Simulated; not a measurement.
# NaYF4: the cost of one run

Method: DFT PBE, scalar-relativistic, plane waves, PAW.

## 1. The starting structure

It takes space group P4/mmm (No. 123, tetragonal). Conventional cell: a = 3.781 Å, b = 3.781 Å, c = 5.427 Å, α = 90.00°, β = 90.00°, γ = 90.00°. Na (site symmetry 4/mmm) has 8 F at 2.38 Å as nearest neighbours. Y (site symmetry 4/mmm) is surrounded by 8 F at 2.28 Å. F (site symmetry 2mm) has 2 Y at 2.28 Å and 2 Na at 2.38 Å as nearest neighbours.

As a file:

```xyz
6
Lattice="3.7810 0.0000 0.0000 0.0000 3.7810 0.0000 0.0000 0.0000 5.4266" Properties=species:S:1:pos:R:3 pbc="T T T"
Na    0.0000    0.0000    0.0000
Y     1.8905    1.8905    2.7133
F     1.8905    0.0000    3.9824
F     0.0000    1.8905    1.4442
F     1.8905    0.0000    1.4442
F     0.0000    1.8905    3.9824
```

The structure comes from the Materials Project (structure only).

## 2. Probe: one point at the start

Contents of input.yaml:

```yaml
crystal:
  lattice:
    - [3.78100265, 0.0, 0.0]
    - [0.0, 3.78100265, 0.0]
    - [0.0, 0.0, 5.42658271]
  atoms:
    - { symbol: Na, position: [0.0, 0.0, 0.0] }
    - { symbol: "Y", position: [0.5, 0.5, 0.5] }
    - { symbol: F, position: [0.5, 0.0, 0.73387451] }
    - { symbol: F, position: [0.0, 0.5, 0.26612549] }
    - { symbol: F, position: [0.5, 0.0, 0.26612549] }
    - { symbol: F, position: [0.0, 0.5, 0.73387451] }
basis:
  ecutwfc: 420
kpoints:
  mp_grid: { grid: [6, 6, 4] }
hamiltonian:
  xc: pbe
scf:
  occupations: { method: gaussian, width: 0.1 }
output:
  forces: true
  stress: true
  eigenvalues: true
```

Launch:

```sh
$ dft run input.yaml --threads 4 --pin off --max-ram 5120MiB --backend cpu --events-out ev --progress --plain --runs-dir out
```

**Question.** How long does this run take on 4 threads of an Arm CPU, shared host, and how much memory does it need?

About 1.2 s, with a peak of 0.39 GiB.
